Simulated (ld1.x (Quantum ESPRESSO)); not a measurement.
**Sr: generating and testing an ultrasoft potential**

Task: generate the file, and judge it by its errors in other configurations, its logarithmic derivatives, its ghosts and its cutoff.

Method: ld1.x (Quantum ESPRESSO) 7.5, PBE, scalar-relativistic.

## 1. Starting point

Typed settings, in words:

* element: strontium (Sr, Z = 38)
* type: ultrasoft
* frozen core: [Ar] 3d10
* valence charge: 10
* reference configuration: 4s2 4p6 4d0 5s2 5p0
* partial waves: 4s (bound): rcut 1.95, rcutus 2.20 bohr; 5s (bound): rcut 1.95, rcutus 2.20 bohr; 4p (bound): rcut 2.55, rcutus 2.75 bohr; 5p (bound, empty): rcut 2.55, rcutus 2.75 bohr; 4d (bound, empty): rcut 2.30, rcutus 2.55 bohr; 4d channel at 1.6 Ry: rcut 2.30, rcutus 2.55 bohr
* local potential: all-electron potential smoothed inside 1.95 bohr (lloc = -1)
* core correction: Bessel-smoothed model core inside 2.15 bohr
* augmentation charge: PSQ, inside the norm-conserving radii

The outer shells as boxes (Hund's rule for the drawing; the calculation is spin-unpolarised):

```
[Ar] core
3d [↑↓][↑↓][↑↓][↑↓][↑↓]
4s [↑↓]
4p [↑↓][↑↓][↑↓]
4d [  ][  ][  ][  ][  ]
5s [↑↓]
5p [  ][  ][  ]
```

The nodes and maxima of the atom's own shells, from an earlier all-electron run, set the scale for the radii.

All-electron outer shells of the reference configuration (PBE, scalar-relativistic, ld1.x):

```json
{"shell": "3p", "level (eV)": "-256.15", "outermost node (bohr)": "0.19", "outermost maximum (bohr)": "0.43"}
{"shell": "3d", "level (eV)": "-128.02", "outermost node (bohr)": "–", "outermost maximum (bohr)": "0.38"}
{"shell": "4s", "level (eV)": "-40.90", "outermost node (bohr)": "0.59", "outermost maximum (bohr)": "1.19"}
{"shell": "4p", "level (eV)": "-22.82", "outermost node (bohr)": "0.61", "outermost maximum (bohr)": "1.33"}
{"shell": "5s", "level (eV)": "-3.53", "outermost node (bohr)": "1.65", "outermost maximum (bohr)": "3.72"}
{"shell": "5p", "level (eV)": "-1.28", "outermost node (bohr)": "1.96", "outermost maximum (bohr)": "4.83"}
{"shell": "4d", "level (eV)": "-1.28", "outermost node (bohr)": "0.65", "outermost maximum (bohr)": "2.12"}
```

## 2. The generation run

Sr.in

```
 &input
   title='Sr', zed=38., rel=1, dft='PBE', iswitch=3,
   config='[Kr] 4d0 5s2 5p0',
   nld=3, rlderiv=3.00, eminld=-5.0, emaxld=5.0, deld=0.02
 /
 &inputp
   pseudotype=3, tm=.true., lloc=-1, rcloc=1.95,
   nlcc=.true., new_core_ps=.true., rcore=2.15,
   which_augfun='PSQ', rmatch_augfun_nc=.true.,
   file_pseudopw='Sr.UPF', file_wfcaegen='ae.wfc', file_wfcncgen='nc.wfc', file_beta='beta', file_chi='chi', file_wfcusgen='us.wfc'
 /
6
4S  1  0   2.00   0.00  1.95  2.20  0.0
5S  2  0   2.00   0.00  1.95  2.20  0.0
4P  2  1   6.00   0.00  2.55  2.75  0.0
5P  3  1   0.00   0.00  2.55  2.75  0.0
4D  3  2   0.00   0.00  2.30  2.55  0.0
4D  3  2   0.00   1.60  2.30  2.55  0.0
 &test
   configts(1)='4s2 4p6 4d0 5s2 5p0'
 /
```

The run is started by

```sh
ld1.x < Sr.in > Sr.out
```

Output in Sr.out (without the banner and most projector matrices):

```text
     Program LD1 v.7.5
     --------------------------- All-electron run ----------------------------

     Sr
     scalar relativistic calculation

     atomic number is 38.00
     dft =PBE   lsd =0 sic =0 latt =0  beta=0.20 tr2=1.0E-14
     Exchange-correlation= PBE
                           (   1   4   3   4   0   0   0)
     mesh =1221 r(mesh) = 100.72700 a.u. xmin = -7.00 dx = 0.01250
     1 Ry =  13.60569312 eV, c = 137.03599908

     n l     nl                  e(Ry)          e(Ha)          e(eV)
     1 0     1S 1( 2.00)     -1171.3786      -585.6893    -15937.4181
     2 0     2S 1( 2.00)      -158.6122       -79.3061     -2158.0285
     2 1     2P 1( 6.00)      -140.9331       -70.4665     -1917.4921
     3 0     3S 1( 2.00)       -24.5324       -12.2662      -333.7798
     3 1     3P 1( 6.00)       -18.8270        -9.4135      -256.1538
     4 0     4S 1( 2.00)        -3.0061        -1.5030       -40.9001
     4 1     4P 1( 6.00)        -1.6774        -0.8387       -22.8219
     3 2     3D 1(10.00)        -9.4090        -4.7045      -128.0157
     4 2     4D 1( 0.00)        -0.0942        -0.0471        -1.2814
     5 0     5S 1( 2.00)        -0.2592        -0.1296        -3.5260
     5 1     5P 1( 0.00)        -0.0944        -0.0472        -1.2843

     final scf error:  6.2E-15 reached in  32 iterations

     Etot =   -6358.990249 Ry,   -3179.495124 Ha,  -86518.469900 eV

     Ekin =    6521.055645 Ry,    3260.527822 Ha,   88723.481941 eV
     Encl =  -15314.343636 Ry,   -7657.171818 Ha, -208362.259894 eV
     Eh   =    2644.142363 Ry,    1322.071181 Ha,   35975.389561 eV
     Exc  =    -209.844620 Ry,    -104.922310 Ha,   -2855.081508 eV

     normalization and overlap integrals

     s(1S/1S) =  1.000000  <r> =   0.0392  <r2> =    0.0021  r(max) =   0.0257
     s(2S/2S) =  1.000000  <r> =   0.1725  <r2> =    0.0351  r(max) =   0.1459
     s(2P/2P) =  1.000000  <r> =   0.1504  <r2> =    0.0277  r(max) =   0.1165
     s(3S/3S) =  1.000000  <r> =   0.4920  <r2> =    0.2779  r(max) =   0.4382
     s(3P/3P) =  1.000000  <r> =   0.4985  <r2> =    0.2901  r(max) =   0.4328
     s(4S/4S) =  1.000000  <r> =   1.3570  <r2> =    2.0936  r(max) =   1.1911
     s(4P/4P) =  1.000000  <r> =   1.5674  <r2> =    2.8342  r(max) =   1.3330
     s(3D/3D) =  1.000000  <r> =   0.4983  <r2> =    0.3028  r(max) =   0.3772
     s(4D/4D) =  1.000000  <r> =   3.5366  <r2> =   16.3130  r(max) =   2.1168
     s(5S/5S) =  1.000000  <r> =   4.3329  <r2> =   21.4037  r(max) =   3.7151
     s(5P/5P) =  1.000000  <r> =   5.9219  <r2> =   40.4549  r(max) =   4.8303

     ------------------------ End of All-electron run ------------------------

     --------------------- Generating US pseudopotential ---------------------

      Generating local potential from pseudized AE potential:
      Matching radius rcloc =   1.9500

      Local pseudo, rcloc= 1.939 Estimated cut-off energy=     6.61 Ry

      Computing core charge for nlcc:

       r > 2.17 : true rho core
      Core charge pseudized with two Bessel functions
      Integrated core pseudo-charge :   0.08
      Wfc-us  4S rcutus= 2.198  Estimated cut-off energy=    11.30 Ry
      Wfc-us  5S rcutus= 2.198  Estimated cut-off energy=    22.89 Ry
      Wfc-us  4P rcutus= 2.752  Estimated cut-off energy=    11.36 Ry
      Wfc-us  5P rcutus= 2.752  Estimated cut-off energy=    21.37 Ry
      Wfc-us  4D rcutus= 2.553  Estimated cut-off energy=    17.18 Ry
      Wfc-us  4D rcutus= 2.553  Estimated cut-off energy=    29.59 Ry

     Q pseudized with Bessel functions
     Expected ecutrho=      83.5937 due to l1=  2   l2=  2

     ------------------- End of pseudopotential generation -------------------

     [... the all-electron block is printed once more ...]


     Computing logarithmic derivative in   2.98525
     Computing logarithmic derivative in   2.98525
     Computing the partial wave expansion
     R is outside the sphere for l=    0 j= 0.00
     R is outside the sphere for l=    0 j= 0.00
     R is outside the sphere for l=    1 j= 0.00
     R is outside the sphere for l=    1 j= 0.00
     R is outside the sphere for l=    2 j= 0.00
     R is outside the sphere for l=    2 j= 0.00

     ---------------------- Testing the pseudopotential ----------------------

     Sr
     scalar relativistic calculation

     atomic number is 38.00   valence charge is 10.00
     dft =PBE   lsd =0 sic =0 latt =0  beta=0.20 tr2=1.0E-14
     mesh =1221 r(mesh) = 100.72700 xmin = -7.00 dx = 0.01250

     n l     nl             e AE (Ry)        e PS (Ry)    De AE-PS (Ry)
     1 0     4S   1( 2.00)       -3.00610       -3.00607       -0.00003
     2 1     4P   1( 6.00)       -1.67738       -1.67735       -0.00003
     3 2     4D   1( 0.00)       -0.09418       -0.09417       -0.00001
     2 0     5S   1( 2.00)       -0.25916       -0.25915       -0.00001
     3 1     5P   1( 0.00)       -0.09440       -0.09440        0.00000

     eps = 9.1E-15  iter =  5

     Etot =   -6358.990249 Ry,   -3179.495124 Ha,  -86518.469900 eV
     Etotps =   -62.760602 Ry,     -31.380301 Ha,    -853.901493 eV

     Ekin =      13.434307 Ry,       6.717154 Ha,     182.783060 eV
     Encl =    -127.148688 Ry,     -63.574344 Ha,   -1729.946029 eV
     Ehrt =      48.591527 Ry,      24.295763 Ha,     661.121401 eV
     Ecxc =      -8.512935 Ry,      -4.256467 Ha,    -115.824377 eV
     (Ecc =      -0.025815 Ry,      -0.012908 Ha,      -0.351234 eV)
     Epseu=      10.875187 Ry,       5.437593 Ha,     147.964453 eV

     ---------------------- End of pseudopotential test ----------------------
```

It took 1.6 s on 1 thread of Neoverse-V1, shared host. This counts the later configuration tests of the new file too.

All-electron and pseudo partial waves u(r) = r·R(r), from the program's wave files:

```csv
r (bohr),5s AE,5s PS
0.138,-0.0837,-0.1437
0.275,0.0998,-0.2724
0.413,0.1337,-0.3760
0.550,0.0281,-0.4446
0.688,-0.1012,-0.4749
0.825,-0.1945,-0.4673
0.963,-0.2388,-0.4263
1.100,-0.2382,-0.3600
1.238,-0.2036,-0.2766
1.375,-0.1464,-0.1858
1.513,-0.0758,-0.0936
1.650,-0.0003,-0.0062
1.788,0.0760,0.0752
1.925,0.1484,0.1487
2.062,0.2153,0.2154
2.200,0.2759,0.2759
2.338,0.3294,0.3294
2.475,0.3753,0.3753
2.613,0.4146,0.4146
2.750,0.4472,0.4472
2.888,0.4740,0.4740
3.025,0.4953,0.4953
3.162,0.5118,0.5118
3.300,0.5240,0.5240
3.438,0.5323,0.5323
3.575,0.5368,0.5368
```

## 3. Transferability test

Sr.test.in

```
 &input
   title='Sr', zed=38., rel=1, dft='PBE', iswitch=2,
   config='[Kr] 4d0 5s2 5p0'
 /
 &test
   file_pseudo='Sr.UPF', nconf=8,
   configts(1)='4s2 4p6 4d0 5s2 5p0',
   configts(2)='4s2 4p6 4d0 5s1 5p0',
   configts(3)='4s2 4p6 4d0 5s0 5p0',
   configts(4)='4s2 4p6 4d0 5s1.5 5p0',
   configts(5)='4s1 4p6 4d0 5s2 5p0',
   configts(6)='4s2 4p6 4d0 5s1 5p1',
   configts(7)='4s2 4p6 4d0 5s0 5p2',
   configts(8)='4s2 4p6 4d0 5s0 5p1'
 /
```

The run is started by

```sh
ld1.x < Sr.test.in > Sr.test.out
```

Sr.test.out, the pseudopotential blocks:

```text
     ---------------------- Testing the pseudopotential ----------------------

     Sr
     scalar relativistic calculation

     atomic number is 38.00   valence charge is 10.00
     dft =PBE   lsd =0 sic =0 latt =0  beta=0.20 tr2=1.0E-14
     mesh =1221 r(mesh) = 100.72700 xmin = -7.00 dx = 0.01250

     n l     nl             e AE (Ry)        e PS (Ry)    De AE-PS (Ry)
     1 0     4S   1( 2.00)       -3.00610       -3.00607       -0.00003
     2 1     4P   1( 6.00)       -1.67738       -1.67735       -0.00003
     3 2     4D   1( 0.00)       -0.09418       -0.09417       -0.00001
     2 0     5S   1( 2.00)       -0.25916       -0.25915       -0.00001
     3 1     5P   1( 0.00)       -0.09440       -0.09440        0.00000

     eps = 9.1E-15  iter =  5

     Etot =   -6358.990249 Ry,   -3179.495124 Ha,  -86518.469900 eV
     Etotps =   -62.760602 Ry,     -31.380301 Ha,    -853.901493 eV

     Ekin =      13.434307 Ry,       6.717154 Ha,     182.783060 eV
     Encl =    -127.148688 Ry,     -63.574344 Ha,   -1729.946029 eV
     Ehrt =      48.591527 Ry,      24.295763 Ha,     661.121401 eV
     Ecxc =      -8.512935 Ry,      -4.256467 Ha,    -115.824377 eV
     (Ecc =      -0.025815 Ry,      -0.012908 Ha,      -0.351234 eV)
     Epseu=      10.875187 Ry,       5.437593 Ha,     147.964453 eV

     ---------------------- End of pseudopotential test ----------------------

     ---------------------- Testing the pseudopotential ----------------------

     Sr
     [...]
     n l     nl             e AE (Ry)        e PS (Ry)    De AE-PS (Ry)
     1 0     4S   1( 2.00)       -3.47143       -3.47073       -0.00071
     2 1     4P   1( 6.00)       -2.13981       -2.13888       -0.00093
     3 2     4D   1( 0.00)       -0.49904       -0.49808       -0.00096
     2 0     5S   1( 1.00)       -0.61357       -0.61370        0.00013
     3 1     5P   1( 0.00)       -0.39857       -0.39781       -0.00076

     eps = 5.5E-17  iter =  9

     Etot =   -6358.557701 Ry,   -3179.278851 Ha,  -86512.584789 eV
     Etotps =   -62.327991 Ry,     -31.163996 Ha,    -848.015523 eV
     dEtot_ae =       0.432548 Ry
     dEtot_ps =       0.432611 Ry,   Delta E=      -0.000063 Ry

     [...]
     ---------------------- End of pseudopotential test ----------------------

     ---------------------- Testing the pseudopotential ----------------------

     Sr
     [...]
     n l     nl             e AE (Ry)        e PS (Ry)    De AE-PS (Ry)
     1 0     4S   1( 2.00)       -4.02216       -4.02253        0.00038
     2 1     4P   1( 6.00)       -2.68392       -2.68300       -0.00092
     3 2     4D   1( 0.00)       -0.97686       -0.97407       -0.00279
     2 0     5S   1( 0.00)       -0.99935       -1.00047        0.00112
     3 1     5P   1( 0.00)       -0.72096       -0.71744       -0.00353

     eps = 1.6E-15  iter =  9

     Etot =   -6357.748724 Ry,   -3178.874362 Ha,  -86501.578090 eV
     Etotps =   -61.518485 Ry,     -30.759243 Ha,    -837.001630 eV
     dEtot_ae =       1.241525 Ry
     dEtot_ps =       1.242117 Ry,   Delta E=      -0.000592 Ry

     [...]
     ---------------------- End of pseudopotential test ----------------------

     ---------------------- Testing the pseudopotential ----------------------

     Sr
     [...]
     n l     nl             e AE (Ry)        e PS (Ry)    De AE-PS (Ry)
     1 0     4S   1( 2.00)       -3.22695       -3.22658       -0.00037
     2 1     4P   1( 6.00)       -1.89714       -1.89671       -0.00043
     3 2     4D   1( 0.00)       -0.28596       -0.28561       -0.00035
     2 0     5S   1( 1.50)       -0.43071       -0.43073        0.00002
     3 1     5P   1( 0.00)       -0.24050       -0.24026       -0.00024

     eps = 5.8E-15  iter =  7

     Etot =   -6358.818329 Ry,   -3179.409165 Ha,  -86516.130813 eV
     Etotps =   -62.588673 Ry,     -31.294336 Ha,    -851.562272 eV
     dEtot_ae =       0.171920 Ry
     dEtot_ps =       0.171930 Ry,   Delta E=      -0.000010 Ry

     [...]
     ---------------------- End of pseudopotential test ----------------------
```

4 tests gave no usable energy difference (4s1 4p6 4d0 5s2 5p0; 4s2 4p6 4d0 5s1 5p1; 4s2 4p6 4d0 5s0 5p2; 4s2 4p6 4d0 5s0 5p1); the test run stopped with "negative rho".

Excitation and ionisation energies from 4s2 4p6 4d0 5s2 5p0, with the error of the potential.

| valence configuration | charge | ΔE all-electron (eV) | error AE − PS (meV) |
| --- | --- | --- | --- |
| 4s2 4p6 4d0 5s1 5p0 | +1 | 5.885 | -0.9 |
| 4s2 4p6 4d0 5s0 5p0 | +2 | 16.892 | -8.1 |
| 4s2 4p6 4d0 5s1.5 5p0 | +0.5 | 2.339 | -0.1 |

## 4. Scattering by logarithmic derivatives

Taken from the files of the generation run. The phase is arctan(r·u′/u) with u = r·R, unwrapped, with energies in Ry. A pole is an energy at which the radial function vanishes at the test radius. The pseudo phase is shifted by a multiple of π to meet the all-electron one at the reference energy. Levels narrower than the energy grid can be missing from the poles. Left out: p, d, where the overlap operator is not positive , so their phases aren't trusted. The last column is the largest difference on the grid between −1 and +1 Ry.

| channel | radius (bohr) | reference (Ry) | poles AE | poles PS | window around the reference with phases within 0.05 rad (Ry) | largest difference near zero (rad) |
| --- | --- | --- | --- | --- | --- | --- |
| s | 2.98 | -0.26 | -2.95, 2.44 | -2.95, 2.45 | the whole range | 0.001 |

Phases (rad) along the scan:

| E (Ry) | s AE | s PS |
| --- | --- | --- |
| -5.00 | 1.403 | 1.403 |
| -4.48 | 1.389 | 1.389 |
| -3.96 | 1.368 | 1.368 |
| -3.44 | 1.321 | 1.321 |
| -2.92 | -1.624 | -1.624 |
| -2.40 | -1.778 | -1.778 |
| -1.88 | -1.831 | -1.831 |
| -1.36 | -1.899 | -1.899 |
| -0.84 | -2.019 | -2.019 |
| -0.32 | -2.323 | -2.323 |
| 0.20 | -3.354 | -3.354 |
| 0.72 | -4.255 | -4.255 |
| 1.24 | -4.517 | -4.517 |
| 1.76 | -4.630 | -4.629 |
| 2.28 | -4.696 | -4.695 |
| 2.80 | -4.746 | -4.744 |
| 3.32 | -4.791 | -4.788 |
| 3.84 | -4.841 | -4.835 |
| 4.36 | -4.907 | -4.895 |
| 4.88 | -5.024 | -4.994 |

## 5. Plane-wave convergence, by spherical Bessel functions

A separate test, outside the generator: the pseudo-atom's Hamiltonian at the reference potential is diagonalised in spherical Bessel functions j_l(qr) that vanish at 20 bohr, with q² up to the cutoff.

No cutoffs are read. The overlap operator is not positive in p, d (lowest eigenvalue -0.539), so the test is not defined there. The ghost test is not conclusive.

## 6. Outcome

| quantity | value |
| --- | --- |
| cutoffs | not determined |
| bound ghosts | not determined |
| largest test error (AE − PS) | -8.1 meV, for 4s2 4p6 4d0 5s0 5p0 (4 tests unsolved) |
| largest phase difference near zero energy, channels read | 0.001 rad |
| lowest eigenvalue of the overlap (Bessel basis) | -0.539 (p) |
| density cutoff estimated by the generator | 84 Ry |

The overlap operator is not positive definite in p, d, so a plane-wave run would break down once the basis is large enough. The worst unpolarised test, 4s2 4p6 4d0 5s0 5p0, is off by 8.1 meV on 16.9 eV; by total energies transferability rates as good where solved. The test run broke off, so later configurations gave nothing; the verdict rests on few tests. No cutoffs are read. Ghosts could not be judged. Near zero energy the phases of the channels with partial waves that could be evaluated agree within 0.001 rad.
